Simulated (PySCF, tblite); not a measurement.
**C4H8BrGaS: geometry, infrared bands and NMR shifts**

Wanted: the infrared bands and NMR shifts of C4H8BrGaS (`C=C[CH2][Ga]([Br])[S]C`), by calculation.

Programs: tblite 0.8.0 and PySCF 2.14.0, with density-fitted response routines of our own. Each step states its level of theory. These are calculated values for one molecule in the gas phase, unless marked as measured. Atoms count from 0, in the outputs and in this text.

### 1 Starting geometry

15 atoms, charge 0, multiplicity 1; geometry from: force field or distance geometry start.

Bonds of the start (Å): C0–C1 1.32, C1–C2 1.51, C2–Ga3 1.87, Ga3–Br4 2.48, Ga3–S5 2.48, S5–C6 1.82, C0–H7 1.08, C0–H8 1.10, C1–H9 1.08, C2–H10 1.11, C2–H11 1.13, C6–H12 1.10, C6–H13 1.12, C6–H14 1.11.

### 2 Optimising the geometry with GFN2-xTB

What the job is given:

```
{"job": {"kind": "relax", "xc": "GFN2-xTB", "basis": "xTB"}, "charge": 0, "multiplicity": 1}
C     -2.539600     1.078300    -0.203000
C     -2.067800    -0.148600    -0.160000
C     -1.063200    -0.500300     0.915700
Ga     0.525100    -1.048700     0.103000
Br     0.286600    -3.515800     0.112700
S      2.192600     0.349800     1.296000
C      3.138400     0.568100    -0.243200
H     -3.260600     1.426000    -0.928900
H     -2.181000     1.786000     0.553900
H     -2.383300    -0.903900    -0.862700
H     -0.960100     0.424100     1.515700
H     -1.523300    -1.263500     1.612200
H      4.097300     1.081700    -0.064800
H      2.466100     1.123400    -0.949300
H      3.268500    -0.448500    -0.661800
```

Command:

```sh
> OMP_NUM_THREADS=1 python probes_run.py task.json out
```

One launch serves the whole session: the jobs run in the order shown.

Standard output:

```text
step      E/eV     max force
  0    -575.78667    4.204
  1    -576.14561    1.981
  2    -576.33569    1.304
  3    -576.43967    1.193
  4    -576.50911    1.051
  5    -576.59978    1.062
  6    -576.68924    0.844
  7    -576.75016    0.758
  8    -576.80703    0.960
  9    -576.85653    0.631
 10    -576.88579    0.474
 11    -576.91142    0.510
 12    -576.93953    0.443
 13    -576.96877    0.536
 14    -576.99472    0.472
 15    -577.01548    0.332
 16    -577.03259    0.272
 17    -577.04676    0.323
 18    -577.05720    0.227
 19    -577.06499    0.249
 20    -577.07242    0.242
 21    -577.07990    0.181
 22    -577.08652    0.197
 23    -577.09185    0.159
 24    -577.09650    0.176
 25    -577.10126    0.172
 26    -577.10596    0.147
 27    -577.10947    0.127
 28    -577.11203    0.120
 29    -577.11495    0.127
 30    -577.11893    0.149
 31    -577.12323    0.166
 32    -577.12691    0.173
 33    -577.13035    0.146
 34    -577.13453    0.155
 35    -577.14018    0.179
 36    -577.14722    0.224
 37    -577.15475    0.259
 38    -577.16318    0.234
 39    -577.17296    0.235
 40    -577.18284    0.213
 41    -577.19078    0.199
 42    -577.19755    0.256
 43    -577.20586    0.284
 44    -577.21473    0.321
 45    -577.21900    0.218
 46    -577.22551    0.197
 47    -577.22832    0.157
 48    -577.23147    0.137
 49    -577.23392    0.140
 50    -577.23636    0.136
 51    -577.23780    0.111
 52    -577.23899    0.097
 53    -577.24062    0.091
 54    -577.24230    0.105
 55    -577.24394    0.100
 56    -577.24560    0.092
 57    -577.24775    0.124
 58    -577.25065    0.147
 59    -577.25378    0.162
 60    -577.25597    0.107
 61    -577.25723    0.085
 62    -577.25839    0.088
 63    -577.25985    0.089
 64    -577.26125    0.092
 65    -577.26225    0.085
 66    -577.26294    0.085
 67    -577.26368    0.062
 68    -577.26440    0.057
 69    -577.26483    0.044
 70    -577.26505    0.040
 71    -577.26531    0.042
 72    -577.26576    0.048
 73    -577.26645    0.059
 74    -577.26724    0.054
 75    -577.26789    0.058
 76    -577.26847    0.059
 77    -577.26917    0.061
 78    -577.27005    0.066
 79    -577.27089    0.064
 80    -577.27147    0.063
 81    -577.27202    0.060
 82    -577.27280    0.070
 83    -577.27400    0.068
 84    -577.27537    0.068
 85    -577.27643    0.072
 86    -577.27720    0.074
 87    -577.27813    0.080
 88    -577.27963    0.081
 89    -577.28168    0.100
 90    -577.28363    0.091
 91    -577.28495    0.092
 92    -577.28576    0.097
 93    -577.28657    0.105
 94    -577.28752    0.072
 95    -577.28873    0.038
 96    -577.28896    0.036
 97    -577.28916    0.036
 98    -577.28935    0.036
 99    -577.28983    0.045
100    -577.29057    0.076
101    -577.29166    0.096
102    -577.29293    0.093
103    -577.29414    0.075
104    -577.29516    0.072
105    -577.29587    0.073
106    -577.29647    0.043
107    -577.29688    0.065
108    -577.29715    0.032
109    -577.29740    0.030
110    -577.29758    0.025
111    -577.29768    0.026
112    -577.29777    0.023
113    -577.29788    0.030
114    -577.29802    0.027
115    -577.29817    0.028
116    -577.29834    0.030
117    -577.29855    0.035
118    -577.29879    0.044
119    -577.29904    0.038
120    -577.29927    0.040
121    -577.29945    0.044
122    -577.29963    0.044
123    -577.29986    0.041
124    -577.30023    0.046
125    -577.30079    0.066
126    -577.30167    0.084
127    -577.30313    0.118
128    -577.30573    0.197
129    -577.30950    0.252
130    -577.31414    0.221
131    -577.31454    0.326
132    -577.31921    0.128
133    -577.32073    0.084
134    -577.32192    0.094
135    -577.32274    0.092
136    -577.32353    0.132
137    -577.32435    0.052
138    -577.32494    0.034
139    -577.32557    0.059
140    -577.32583    0.047
141    -577.32622    0.051
142    -577.32651    0.042
143    -577.32677    0.033
144    -577.32695    0.030
145    -577.32706    0.025
146    -577.32714    0.021
147    -577.32726    0.017
148    -577.32738    0.018
149    -577.32746    0.020
150    -577.32753    0.017
151    -577.32759    0.024
152    -577.32763    0.018
153    -577.32768    0.017
154    -577.32771    0.020
155    -577.32776    0.020
156    -577.32783    0.025
157    -577.32795    0.039
158    -577.32817    0.067
159    -577.32857    0.096
160    -577.32923    0.109
161    -577.32986    0.105
162    -577.32998    0.147
163    -577.33170    0.057
164    -577.33250    0.049
165    -577.33377    0.125
166    -577.33460    0.065
167    -577.33565    0.061
168    -577.33692    0.089
169    -577.33674    0.133
170    -577.33803    0.069
171    -577.33845    0.058
172    -577.33897    0.068
173    -577.33938    0.045
174    -577.33973    0.062
175    -577.34000    0.084
176    -577.34032    0.045
177    -577.34071    0.047
178    -577.34091    0.053
179    -577.34110    0.045
180    -577.34128    0.026
181    -577.34144    0.026
182    -577.34157    0.024
183    -577.34163    0.020
184    -577.34170    0.023
185    -577.34177    0.019
186    -577.34186    0.021
187    -577.34198    0.021
188    -577.34217    0.043
189    -577.34229    0.040
190    -577.34245    0.035
191    -577.34260    0.029
192    -577.34272    0.037
193    -577.34276    0.034
194    -577.34294    0.034
195    -577.34307    0.035
196    -577.34353    0.049
197    -577.34387    0.076
198    -577.34415    0.052
199    -577.34454    0.024
200    -577.34460    0.018
201    -577.34468    0.018
202    -577.34473    0.017
203    -577.34475    0.019
204    -577.34478    0.010
205    -577.34480    0.010
```

Step by step: (not every step is listed)

```csv
step,energy from step 0 (eV),largest force (eV/Å)
0,0.0000,4.2044
1,-0.3589,1.9813
2,-0.5490,1.3044
3,-0.6530,1.1929
4,-0.7224,1.0510
5,-0.8131,1.0619
6,-0.9026,0.8441
7,-0.9635,0.7584
8,-1.0204,0.9596
27,-1.3228,0.1275
46,-1.4388,0.1969
65,-1.4756,0.0851
84,-1.4887,0.0679
103,-1.5075,0.0753
122,-1.5130,0.0441
141,-1.5396,0.0513
160,-1.5426,0.1086
179,-1.5544,0.0447
198,-1.5575,0.0520
200,-1.5579,0.0177
201,-1.5580,0.0176
202,-1.5581,0.0173
203,-1.5581,0.0191
204,-1.5581,0.0098
205,-1.5581,0.0096
```

Close pairs (by a distance rule), those that changed most:

```
   bond  before (Å)  after (Å)  change (Å)
 C2–Ga3       1.867      2.098      +0.232
 Ga3–S5       2.482      2.276      -0.206
Ga3–Br4       2.479      2.327      -0.152
 C2–H11       1.131      1.094      -0.037
  C1–C2       1.513      1.479      -0.035
 C6–H13       1.122      1.091      -0.031
 C6–H14       1.107      1.086      -0.021
  C0–H8       1.097      1.079      -0.017
```

The final coordinates are the input of the step that follows.

### 3 Harmonic vibrations with GFN2-xTB

What the job is given:

```
{"job": {"kind": "ir", "xc": "GFN2-xTB", "basis": "xTB"}, "charge": 0, "multiplicity": 1}
C     -3.095473     0.676426    -0.318690
C     -2.421429    -0.329353     0.225209
C     -1.366623    -0.162344     1.248038
Ga     0.497138    -0.070856     0.288439
Br     0.477006     0.425308    -1.984634
S      2.526777    -0.392594     1.267399
C      3.712607    -0.220906    -0.122193
H     -3.851906     0.513443    -1.066183
H     -2.920596     1.699609    -0.023109
H     -2.616368    -1.346648    -0.098171
H     -1.477559     0.775360     1.802105
H     -1.322387    -0.995956     1.954472
H      4.512016     0.428276     0.222183
H      3.235780     0.213784    -1.001593
H      4.106603    -1.205560    -0.357634
```

Standard output:

```text
mode    cm-1     km/mol
  1       7.0      2.71
  2      19.6      0.06
  3      42.7      0.23
  4      56.2      3.10
  5      74.3      4.43
  6      89.6      8.84
  7     102.7      7.59
  8     175.5      4.47
  9     189.1      3.83
 10     247.1     11.52
 11     335.6     57.41
 12     395.4     21.65
 13     433.9     16.59
 14     649.1      9.73
 15     669.5     28.66
 16     697.6      1.53
 17     878.2     19.13
 18     939.7      8.46
 19     942.3      3.39
 20     951.2      1.38
 21     996.6      5.95
 22    1006.9     14.72
 23    1057.7     19.51
 24    1158.7      8.08
 25    1286.4      3.19
 26    1323.0      3.29
 27    1392.1      0.17
 28    1423.6      1.90
 29    1425.8      5.42
 30    1448.4      2.17
 31    1667.5      6.70
 32    2912.3     12.11
 33    2922.3     13.91
 34    2970.1      1.71
 35    3023.7     23.71
 36    3031.9      1.84
 37    3041.9      1.89
 38    3085.8     18.01
 39    3134.5     18.67
```

Which atoms move in the most intense modes:

```csv
cm⁻¹,km/mol,atoms
336,57.4,"S5 49 %, Ga3 39 %"
395,21.6,"C2 25 %, H10 13 %, C1 13 %, Ga3 12 %"
670,28.7,"H11 37 %, H10 25 %, C2 24 %"
878,19.1,"H7 53 %, C0 22 %, H8 13 %"
1058,19.5,"H11 43 %, H10 31 %, C2 20 %"
3024,23.7,H9 92 %
3086,18.0,H8 84 %
3134,18.7,H7 82 %
```

### 4 Nuclear shieldings: PBE0/pcSseg-1

The job, as its differences from that of step 3:

```diff
@@ -1,2 +1,2 @@
-{"job": {"kind": "ir", "xc": "GFN2-xTB", "basis": "xTB"}, "charge": 0, "multiplicity": 1}
+{"job": {"kind": "nmr", "xc": "PBE0", "basis": "pcSseg-1"}, "charge": 0, "multiplicity": 1}
 C     -3.095473     0.676426    -0.318690
```

Level: GIAO PBE0/pcSseg-1 NMR shielding, non-relativistic, gas phase.

Standard output:

```text
coarse grid: 61560 points
cycle   1  E = -5052.9805598647  dE = -1.286e+00  |g| = 1.251e+00  |ddm| = 3.698e+00
cycle   2  E = -5052.8510206851  dE =  1.295e-01  |g| = 1.398e+00  |ddm| = 1.713e+00
cycle   3  E = -5053.1063305604  dE = -2.553e-01  |g| = 2.501e-01  |ddm| = 1.301e+00
cycle   4  E = -5053.1163132337  dE = -9.983e-03  |g| = 6.217e-02  |ddm| = 2.627e-01
cycle   5  E = -5053.1170058181  dE = -6.926e-04  |g| = 2.600e-02  |ddm| = 7.708e-02
cycle   6  E = -5053.1171888319  dE = -1.830e-04  |g| = 5.310e-03  |ddm| = 2.628e-02
cycle   7  E = -5053.1171953123  dE = -6.480e-06  |g| = 1.573e-03  |ddm| = 6.016e-03
final grid: 125920 points
cycle   8  E = -5053.1172043664  dE =  5.666e-07  |g| = 2.253e-03  |ddm| = 4.194e-03
cycle   9  E = -5053.1172029013  dE =  1.465e-06  |g| = 3.338e-03  |ddm| = 5.445e-03
cycle  10  E = -5053.1172057067  dE = -2.805e-06  |g| = 2.509e-04  |ddm| = 3.113e-03
cycle  11  E = -5053.1172057217  dE = -1.499e-08  |g| = 4.579e-05  |ddm| = 2.536e-04
cycle  12  E = -5053.1172057221  dE = -4.211e-10  |g| = 1.494e-05  |ddm| = 4.756e-05
converged SCF energy = -5053.1172057221

GIAO shielding tensors (ppm)
atom      isotropic    diamagn.    paramagn.     s11        s22        s33       span
  0 C       62.505     253.456    -190.951    -53.422     81.829    159.108    212.529
  1 C       44.273     256.547    -212.274    -78.808     46.654    164.974    243.782
  2 C      146.816     254.577    -107.761    120.743    148.729    170.976     50.232
  3 Ga    1245.379    2640.348   -1394.969   1150.481   1209.707   1375.949    225.468
  4 Br    2574.743    3127.925    -553.181   1924.579   2682.964   3116.688   1192.109
  5 S      518.374    1059.349    -540.975    312.527    566.547    676.049    363.523
  6 C      169.185     250.029     -80.844    155.872    161.569    190.113     34.241
  7 H       26.202      28.584      -2.382     22.501     25.886     30.219      7.718
  8 H       26.212      31.510      -5.298     21.490     25.996     31.150      9.660
  9 H       25.430      30.902      -5.472     22.377     25.694     28.219      5.841
 10 H       28.957      31.783      -2.826     24.894     27.749     34.229      9.335
 11 H       28.963      30.952      -1.989     24.344     28.063     34.481     10.137
 12 H       29.379      27.992       1.387     23.350     26.449     38.339     14.989
 13 H       28.610      30.519      -1.909     20.384     31.125     34.320     13.936
 14 H       29.235      28.753       0.482     23.687     26.204     37.814     14.127
```

It took 80 s on 1 thread of Arm Neoverse N1, shared host; peak memory 1.1 GiB.

The references, computed at this level on geometries of the same kind, shield at (ppm): 1H TMS 31.72, 13C TMS 186.9, 33S CS2 504, 79Br HBr 2622. Their shielding less the atom's gives the shift. The references are single molecules in the gas phase. Atoms listed in one row are averaged.

```csv
atoms,environment,σ (ppm),δ (ppm)
C1,alkene CH,44.3,142.7
C0,terminal =CH2 carbon,62.5,124.4
C2,allylic sp3 CH2 bonded to Ga,146.8,40.1
C6,methyl carbon bonded to S,169.2,17.7
H9,hydrogen on an alkene CH,25.43,6.29
H7,hydrogen on a terminal =CH2 carbon,26.20,5.51
H8,hydrogen on a terminal =CH2 carbon,26.21,5.50
"H10, H11",hydrogen on an allylic sp3 CH2 bonded to Ga,28.96,2.76
"H12, H13, H14",hydrogen on a methyl carbon bonded to S,29.07,2.64
Ga3,"Ga bonded to C, Br, S",1245,–
Br4,bromine bonded to Ga,2575,47
S5,"sulfur bonded to C, Ga",518,-15
```

Charges from the same density, by scheme (e):

```csv
atoms,Mulliken,IAO,Hirshfeld,ESP fit
C0,-0.14,-0.33,-0.11,-0.57
C1,-0.23,-0.12,-0.05,-0.12
C2,-0.52,-0.49,-0.15,-0.11
Ga3,0.91,0.58,0.41,0.46
Br4,-0.43,-0.26,-0.18,-0.20
S5,-0.34,-0.15,-0.14,-0.35
C6,-0.38,-0.48,-0.12,-0.13
```

Mayer bond orders: C0–C1 1.95, C1–C2 1.04, C2–Ga3 0.83, Ga3–Br4 0.84, Ga3–S5 1.01, S5–C6 0.97.

### 5 What came out

```
                                                              quantity                             value
                             strongest single infrared mode (GFN2-xTB)               336 cm⁻¹, 57 km/mol
                                          zero-point energy (GFN2-xTB)                     66.1 kcal/mol
                                13C shifts against TMS (PBE0/pcSseg-1)      142.7, 124.4, 40.1, 17.7 ppm
1H shifts against TMS (PBE0/pcSseg-1, means over atoms taken as alike)  6.29, 5.51, 5.50, 2.76, 2.64 ppm
                               79Br shifts against HBr (PBE0/pcSseg-1)                            47 ppm
                                33S shifts against CS2 (PBE0/pcSseg-1)                           -15 ppm
                                      shieldings of Ga (PBE0/pcSseg-1)                    Ga3 1245.4 ppm
```

**Reading.** Over 205 steps the energy fell by 1.558 eV; of the close pairs, C2–Ga3 changed most, 1.867 to 2.098 Å. All 39 modes are real, so the xTB geometry is a minimum. The strongest single mode, at 336 cm⁻¹, moves mainly S5 and Ga3. GFN2-xTB is a fitted tight-binding method: band positions and strengths are rough. Its intensities can rank the bands wrongly. The most deshielded carbon is C1 (alkene CH), at 142.7 ppm: an sp2 carbon of a C=C bond. The most deshielded hydrogen is H9 (hydrogen on an alkene CH), at 6.29 ppm: attached to an sp2 carbon and in the plane of the double bond. At PBE0/pcSseg-1: Shielding is most anisotropic at Br4 (span 1192 ppm, paramagnetic term -553 ppm). Spin-orbit coupling is left out, which matters for shieldings and couplings at and beside the heavy atoms.
